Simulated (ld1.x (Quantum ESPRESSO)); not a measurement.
**Oxygen: generating and testing an RRKJ potential**

Aim: build the potential from the settings below, then test how well it stands in for the atom: other configurations, scattering, ghost states and the plane-wave cutoff that it needs.

Program: ld1.x (Quantum ESPRESSO) 7.5. Reference atom: PW91, scalar-relativistic, spherical and spin-unpolarised. All values are calculated.

### Step 1. Settings

The settings as typed:

```
element                        : oxygen (O, Z = 8)
type                           : norm-conserving RRKJ (Kleinman–Bylander form)
frozen core                    : none
valence charge                 : 8
reference configuration        : 1s2 2s1 2p5
partial waves                  : 2p (bound): rc 1.90 bohr; 3d channel at 0.1 Ry: rc 1.85 bohr; 1s (bound): rc 0.30 bohr
occupied shells without a wave : 2s
local potential                : the s channel
core correction                : not asked for
```

The outer shells as boxes (Hund's rule for the drawing; the calculation is spin-unpolarised):

```
1s [↑↓]
2s [↑ ]
2p [↑↓][↑↓][↑ ]
```

### Step 2. The generation run

Contents of O.in:

```
 &input
   title='O', zed=8., rel=1, dft='PW91', iswitch=3,
   config='[He] 2s1 2p5 3d-2',
   nld=3, rlderiv=2.05, eminld=-40.0, emaxld=5.0, deld=0.1
 /
 &inputp
   pseudotype=2, tm=.false., rho0=0.01, lloc=0,
   nlcc=.false.,
   file_pseudopw='O.UPF', file_wfcaegen='ae.wfc', file_wfcncgen='nc.wfc', file_beta='beta', file_chi='chi'
 /
3
2P  2  1   5.00   0.00  1.90  1.90  0.0
3D  3  2  -2.00   0.10  1.85  1.85  0.0
1S  1  0   2.00   0.00  0.30  0.30  0.0
 &test
   configts(1)='1s2 2s1 2p5'
 /
```

The run is started by

```bash
$ ld1.x < O.in > O.out
```

What the program wrote to O.out (without the banner and most projector matrices):

```text
     Program LD1 v.7.5
     --------------------------- All-electron run ----------------------------

     O
     scalar relativistic calculation

     atomic number is  8.00
     dft =PW91   lsd =0 sic =0 latt =0  beta=0.20 tr2=1.0E-14
     Exchange-correlation= PW91
                           (   1   4   2   2   0   0   0)
     mesh =1095 r(mesh) =  99.04343 a.u. xmin = -7.00 dx = 0.01250
     1 Ry =  13.60569312 eV, c = 137.03599908

     n l     nl                  e(Ry)          e(Ha)          e(eV)
     1 0     1S 1( 2.00)       -37.9101       -18.9551      -515.7938
     2 0     2S 1( 1.00)        -1.7978        -0.8989       -24.4607
     2 1     2P 1( 5.00)        -0.7002        -0.3501        -9.5268

     final scf error:  4.6E-15 reached in  25 iterations

     Etot =    -149.014335 Ry,     -74.507167 Ha,   -2027.443307 eV

     Ekin =     148.790994 Ry,      74.395497 Ha,    2024.404606 eV
     Encl =    -353.877422 Ry,    -176.938711 Ha,   -4814.747602 eV
     Eh   =      72.599368 Ry,      36.299684 Ha,     987.764721 eV
     Exc  =     -16.527275 Ry,      -8.263637 Ha,    -224.865032 eV

     normalization and overlap integrals

     s(1S/1S) =  1.000000  <r> =   0.1994  <r2> =    0.0538  r(max) =   0.1298
     s(2S/2S) =  1.000000  <r> =   1.1375  <r2> =    1.5740  r(max) =   0.8677
     s(2P/2P) =  1.000000  <r> =   1.2565  <r2> =    2.1016  r(max) =   0.8151

     ------------------------ End of All-electron run ------------------------

     --------------------- Generating NC pseudopotential ---------------------

      Generating local pot.: lloc=0, matching radius rcloc =   0.3000

      Wfc   2P  rcut= 1.907  Estimated cut-off energy=       49.25 Ry
      This function has    0 nodes for 0 < r <    1.907

      Wfc   3D  rcut= 1.860  Estimated cut-off energy=       63.81 Ry
      This function has    0 nodes for 0 < r <    1.860

     ------------------- End of pseudopotential generation -------------------

     [... the all-electron block is printed once more ...]


     Computing logarithmic derivative in   2.04281
     Computing logarithmic derivative in   2.04281
     Computing the partial wave expansion
       no projector for channel:   0
     R is outside the sphere for l=    1 j= 0.00
     R is outside the sphere for l=    2 j= 0.00

     ---------------------- Testing the pseudopotential ----------------------

     O
     scalar relativistic calculation

     atomic number is  8.00   valence charge is  8.00
     dft =PW91   lsd =0 sic =0 latt =0  beta=0.20 tr2=1.0E-14
     mesh =1095 r(mesh) =  99.04343 xmin = -7.00 dx = 0.01250

     n l     nl             e AE (Ry)        e PS (Ry)    De AE-PS (Ry)
     1 0     1S   1( 2.00)      -37.91015      -37.91101        0.00086
     2 0     2S   1( 1.00)       -1.79783       -1.75111       -0.04672  !
     2 1     2P   1( 5.00)       -0.70021       -0.70021        0.00000

     eps = 7.9E-15  iter = 24

     Etot =    -149.014335 Ry,     -74.507167 Ha,   -2027.443307 eV
     Etotps =  -144.587811 Ry,     -72.293905 Ha,   -1967.217383 eV

     Ekin =     127.330345 Ry,      63.665173 Ha,    1732.417600 eV
     Encl =    -322.303220 Ry,    -161.151610 Ha,   -4385.158697 eV
     Ehrt =      67.991793 Ry,      33.995897 Ha,     925.075472 eV
     Ecxc =     -15.695827 Ry,      -7.847913 Ha,    -213.552603 eV
     Epseu=      -1.910903 Ry,      -0.955451 Ha,     -25.999155 eV

     ---------------------- End of pseudopotential test ----------------------
```

Run time: 2 s. Hardware: 1 thread, shared host. This counts the later configuration tests of the new file too.

Partial waves on a coarse radial grid (AE all-electron, PS pseudo):

| r (bohr) | 2p AE | 2p PS | 1s AE | 1s PS |
| --- | --- | --- | --- | --- |
| 0.095 | 0.0956 | 0.0268 | 1.9342 | 1.9294 |
| 0.190 | 0.2728 | 0.1037 | 1.8574 | 1.9118 |
| 0.285 | 0.4489 | 0.2208 | 1.3613 | 1.3613 |
| 0.380 | 0.5948 | 0.3637 | 0.8985 | 0.8985 |
| 0.475 | 0.7043 | 0.5152 | 0.5622 | 0.5622 |
| 0.570 | 0.7795 | 0.6584 | 0.3410 | 0.3410 |
| 0.665 | 0.8247 | 0.7790 | 0.2026 | 0.2026 |
| 0.760 | 0.8455 | 0.8671 | 0.1187 | 0.1187 |
| 0.855 | 0.8473 | 0.9180 | 0.0688 | 0.0688 |
| 0.950 | 0.8350 | 0.9325 | 0.0396 | 0.0396 |
| 1.045 | 0.8128 | 0.9160 | 0.0226 | 0.0226 |
| 1.140 | 0.7836 | 0.8763 | 0.0129 | 0.0129 |
| 1.235 | 0.7500 | 0.8228 | 0.0073 | 0.0073 |
| 1.330 | 0.7137 | 0.7638 | 0.0041 | 0.0041 |
| 1.425 | 0.6760 | 0.7059 | 0.0023 | 0.0023 |
| 1.520 | 0.6380 | 0.6528 | 0.0013 | 0.0013 |
| 1.615 | 0.6003 | 0.6061 | 0.0007 | 0.0007 |
| 1.710 | 0.5634 | 0.5649 | 0.0004 | 0.0004 |
| 1.805 | 0.5278 | 0.5279 | 0.0002 | 0.0002 |
| 1.900 | 0.4935 | 0.4935 | 0.0001 | 0.0001 |
| 1.995 | 0.4607 | 0.4607 | 0.0001 | 0.0001 |
| 2.090 | 0.4296 | 0.4296 | 0.0000 | 0.0000 |
| 2.185 | 0.4002 | 0.4002 | 0.0000 | 0.0000 |
| 2.280 | 0.3725 | 0.3725 | 0.0000 | 0.0000 |
| 2.375 | 0.3464 | 0.3464 | 0.0000 | 0.0000 |
| 2.470 | 0.3219 | 0.3219 | 0.0000 | 0.0000 |

### Step 3. Testing the new file in other configurations

Contents of O.test.in:

```
 &input
   title='O', zed=8., rel=1, dft='PW91', iswitch=2,
   config='[He] 2s1 2p5 3d-2'
 /
 &test
   file_pseudo='O.UPF', nconf=8,
   configts(1)='1s2 2s1 2p5',
   configts(2)='1s2 2s2 2p4',
   configts(3)='1s2 2s2 2p3',
   configts(4)='1s2 2s2 2p2',
   configts(5)='1s2 2s0 2p6',
   configts(6)='1s2 2s2 2p3.5',
   configts(7)='1s2 2s2 2p1',
   configts(8)='1s2 2s2 2p0'
 /
```

The run is started by

```bash
$ ld1.x < O.test.in > O.test.out
```

O.test.out, the pseudopotential blocks, each with the warnings that came before it:

```text
     ---------------------- Testing the pseudopotential ----------------------

     O
     scalar relativistic calculation

     atomic number is  8.00   valence charge is  8.00
     dft =PW91   lsd =0 sic =0 latt =0  beta=0.20 tr2=1.0E-14
     mesh =1095 r(mesh) =  99.04343 xmin = -7.00 dx = 0.01250

     n l     nl             e AE (Ry)        e PS (Ry)    De AE-PS (Ry)
     1 0     1S   1( 2.00)      -37.91015      -37.91101        0.00086
     2 0     2S   1( 1.00)       -1.79783       -1.75111       -0.04672  !
     2 1     2P   1( 5.00)       -0.70021       -0.70021        0.00000

     eps = 6.9E-15  iter = 21

     Etot =    -149.014335 Ry,     -74.507167 Ha,   -2027.443307 eV
     Etotps =  -144.587811 Ry,     -72.293906 Ha,   -1967.217389 eV

     Ekin =     127.330345 Ry,      63.665172 Ha,    1732.417593 eV
     Encl =    -322.303219 Ry,    -161.151610 Ha,   -4385.158694 eV
     Ehrt =      67.991793 Ry,      33.995897 Ha,     925.075473 eV
     Ecxc =     -15.695827 Ry,      -7.847913 Ha,    -213.552604 eV
     Epseu=      -1.910903 Ry,      -0.955451 Ha,     -25.999158 eV

     ---------------------- End of pseudopotential test ----------------------

     ---------------------- Testing the pseudopotential ----------------------

     O
     [...]
     n l     nl             e AE (Ry)        e PS (Ry)    De AE-PS (Ry)
     1 0     1S   1( 2.00)      -37.85907      -37.73556       -0.12351  !
     2 0     2S   1( 2.00)       -1.76448       -1.70994       -0.05455  !
     2 1     2P   1( 4.00)       -0.66966       -0.66513       -0.00454

     eps = 6.1E-15  iter = 21

     Etot =    -150.110575 Ry,     -75.055287 Ha,   -2042.358417 eV
     Etotps =  -145.635755 Ry,     -72.817878 Ha,   -1981.475396 eV
     dEtot_ae =      -1.096240 Ry
     dEtot_ps =      -1.047944 Ry,   Delta E=      -0.048296 Ry

     [...]
     ---------------------- End of pseudopotential test ----------------------

     ---------------------- Testing the pseudopotential ----------------------

     O
     [...]
     n l     nl             e AE (Ry)        e PS (Ry)    De AE-PS (Ry)
     1 0     1S   1( 2.00)      -39.24855      -38.99940       -0.24915  !
     2 0     2S   1( 2.00)       -2.91982       -2.84600       -0.07382  !
     2 1     2P   1( 3.00)       -1.80472       -1.76966       -0.03506  !

     eps = 8.9E-15  iter = 17

     Etot =    -148.896120 Ry,     -74.448060 Ha,   -2025.834918 eV
     Etotps =  -144.437420 Ry,     -72.218710 Ha,   -1965.171218 eV
     dEtot_ae =       0.118214 Ry
     dEtot_ps =       0.150391 Ry,   Delta E=      -0.032176 Ry

     [...]
     ---------------------- End of pseudopotential test ----------------------

     ---------------------- Testing the pseudopotential ----------------------

     O
     [...]
     n l     nl             e AE (Ry)        e PS (Ry)    De AE-PS (Ry)
     1 0     1S   1( 2.00)      -41.02813      -40.49554       -0.53258  !
     2 0     2S   1( 2.00)       -4.29413       -4.15834       -0.13579  !
     2 1     2P   1( 2.00)       -3.18753       -3.06357       -0.12396  !

     eps = 5.0E-15  iter = 17

     Etot =    -146.419086 Ry,     -73.209543 Ha,   -1992.133158 eV
     Etotps =  -142.033898 Ry,     -71.016949 Ha,   -1932.469624 eV
     dEtot_ae =       2.595248 Ry
     dEtot_ps =       2.553914 Ry,   Delta E=       0.041334 Ry

     [...]
     ---------------------- End of pseudopotential test ----------------------

     ---------------------- Testing the pseudopotential ----------------------

     O
     [...]
     n l     nl             e AE (Ry)        e PS (Ry)    De AE-PS (Ry)
     1 0     1S   1( 2.00)      -37.95838      -38.07039        0.11201  !
     2 0     2S   1( 0.00)       -1.82925       -1.78881       -0.04044  !
     2 1     2P   1( 6.00)       -0.72889       -0.73264        0.00376

     eps = 6.4E-15  iter = 22

     Etot =    -147.915327 Ry,     -73.957663 Ha,   -2012.490545 eV
     Etotps =  -143.534197 Ry,     -71.767098 Ha,   -1952.882230 eV
     dEtot_ae =       1.099008 Ry
     dEtot_ps =       1.053615 Ry,   Delta E=       0.045393 Ry

     [...]
     ---------------------- End of pseudopotential test ----------------------

     ---------------------- Testing the pseudopotential ----------------------

     O
     [...]
     n l     nl             e AE (Ry)        e PS (Ry)    De AE-PS (Ry)
     1 0     1S   1( 2.00)      -38.50206      -38.33280       -0.16926  !
     2 0     2S   1( 2.00)       -2.31128       -2.25079       -0.06049  !
     2 1     2P   1( 3.50)       -1.20321       -1.18884       -0.01437  !

     eps = 7.6E-15  iter = 18

     Etot =    -149.645401 Ry,     -74.822700 Ha,   -2036.029403 eV
     Etotps =  -145.174924 Ry,     -72.587462 Ha,   -1975.205465 eV
     dEtot_ae =      -0.631066 Ry
     dEtot_ps =      -0.587113 Ry,   Delta E=      -0.043954 Ry

     [...]
     ---------------------- End of pseudopotential test ----------------------

     Warning: n=2, l=1 expected 0 nodes, found 1
     ---------------------- Testing the pseudopotential ----------------------

     O
     [...]
     n l     nl             e AE (Ry)        e PS (Ry)    De AE-PS (Ry)
     1 0     1S   1( 2.00)      -43.16662      -42.19523       -0.97139  !
     2 0     2S   1( 2.00)       -5.84937       -5.59285       -0.25652  !
     2 1     2P   1( 1.00)       -4.78475       -4.50698       -0.27777  !

     eps = 9.8E-15  iter = 20

     Etot =    -142.449837 Ry,     -71.224918 Ha,   -1938.128763 eV
     Etotps =  -138.261804 Ry,     -69.130902 Ha,   -1881.147681 eV
     dEtot_ae =       6.564498 Ry
     dEtot_ps =       6.326007 Ry,   Delta E=       0.238491 Ry

     [...]
     ---------------------- End of pseudopotential test ----------------------

     ---------------------- Testing the pseudopotential ----------------------

     O
     [...]
     n l     nl             e AE (Ry)        e PS (Ry)    De AE-PS (Ry)
     1 0     1S   1( 2.00)      -45.64228      -44.56521       -1.07707  !
     2 0     2S   1( 2.00)       -7.55726       -7.23061       -0.32665  !
     2 1     2P   1( 0.00)       -6.56930       -6.30571       -0.26359  !

     eps = 4.8E-15  iter = 13

     Etot =    -136.787287 Ry,     -68.393644 Ha,   -1861.085850 eV
     Etotps =  -132.919225 Ry,     -66.459612 Ha,   -1808.458184 eV
     dEtot_ae =      12.227048 Ry
     dEtot_ps =      11.668586 Ry,   Delta E=       0.558461 Ry

     [...]
     ---------------------- End of pseudopotential test ----------------------
```

Excitation and ionisation energies from 1s2 2s1 2p5, with the error of the potential. A star marks tests that logged a warning.

```tsv
valence configuration	charge	ΔE all-electron (eV)	error AE − PS (meV)
1s2 2s2 2p4	0	-14.915	-657
1s2 2s2 2p3	+1	1.608	-438
1s2 2s2 2p2	+2	35.310	+562
1s2 2s0 2p6	0	14.953	+618
1s2 2s2 2p3.5	+0.5	-8.586	-598
1s2 2s2 2p1 *	+3	89.315	+3245
1s2 2s2 2p0	+4	166.357	+7598
```

### Step 4. Does it scatter like the atom?

Taken from the files of the generation run. The phase is arctan(r·u′/u) with u = r·R, unwrapped, with energies in Ry. A pole is an energy at which the radial function vanishes at the test radius. The pseudo phase is shifted by a multiple of π to meet the all-electron one at the reference energy. Levels narrower than the energy grid can be missing from the poles. The last column is the largest difference on the grid between −1 and +1 Ry.

| channel | radius (bohr) | reference (Ry) | poles AE | poles PS | window around the reference with phases within 0.05 rad (Ry) | largest difference near zero (rad) |
| --- | --- | --- | --- | --- | --- | --- |
| s | 2.04 | -37.91 | -1.37 | -1.30 | below -2.4 | 0.017 |
| p | 2.04 | -0.70 | -0.20 | -0.19 | below 1.4 | 0.021 |
| d | 2.04 | 0.10 | none | none | the whole range | 0.000 |

Phases (rad) along the scan:

| E (Ry) | p AE | p PS | d AE | d PS |
| --- | --- | --- | --- | --- |
| -40.00 | 1.493 | 1.493 | 1.494 | 1.494 |
| -37.60 | 1.491 | 1.491 | 1.492 | 1.492 |
| -35.20 | 1.488 | 1.488 | 1.489 | 1.489 |
| -32.80 | 1.485 | 1.485 | 1.486 | 1.486 |
| -30.40 | 1.482 | 1.482 | 1.483 | 1.483 |
| -28.00 | 1.478 | 1.478 | 1.480 | 1.480 |
| -25.60 | 1.474 | 1.474 | 1.476 | 1.476 |
| -23.20 | 1.469 | 1.469 | 1.471 | 1.471 |
| -20.80 | 1.463 | 1.463 | 1.466 | 1.466 |
| -18.40 | 1.456 | 1.456 | 1.459 | 1.459 |
| -16.00 | 1.448 | 1.448 | 1.452 | 1.452 |
| -13.60 | 1.437 | 1.437 | 1.442 | 1.442 |
| -11.20 | 1.423 | 1.423 | 1.430 | 1.430 |
| -8.80 | 1.403 | 1.403 | 1.414 | 1.414 |
| -6.40 | 1.373 | 1.373 | 1.391 | 1.391 |
| -4.00 | 1.314 | 1.313 | 1.352 | 1.352 |
| -1.60 | 1.033 | 1.036 | 1.274 | 1.274 |
| 0.80 | -1.837 | -1.816 | 0.982 | 0.982 |
| 3.20 | -3.531 | -2.793 | -1.177 | -1.163 |

### Step 5. Plane-wave convergence, by spherical Bessel functions

This step uses the generator's waves and projectors in a separate script. Basis: spherical Bessel functions vanishing at 20 bohr, q² up to the cutoff; potential fixed at the reference.

Even at 400 Ry an occupied level stays 1671 mRy from its reference, so no cutoffs are read. The ghost test is not conclusive.

### Step 6. Summary of results

| quantity | value |
| --- | --- |
| cutoffs | not determined |
| bound ghosts | not determined |
| largest miss of a reference level | 636 meV (2s) |
| largest test error (AE − PS) | +7598 meV, for 1s2 2s2 2p0 |
| largest phase difference near zero energy, channels read | 0.021 rad |

Already in the reference configuration the 2s level is off by 636 meV; it has no partial wave or projector of its own. By total energies transferability is poor: the largest error is 7598 meV on 166.4 eV, for 1s2 2s2 2p0. That test lies far up in energy; among those under 40 eV, nearer to bonding, the largest error is 657 meV. Even at 400 Ry an occupied level stays 1671 mRy from its reference, so no cutoffs are read. Ghosts could not be judged. Near zero energy the phases of the channels with partial waves agree within 0.021 rad. All of this concerns the isolated atom, not yet a solid.
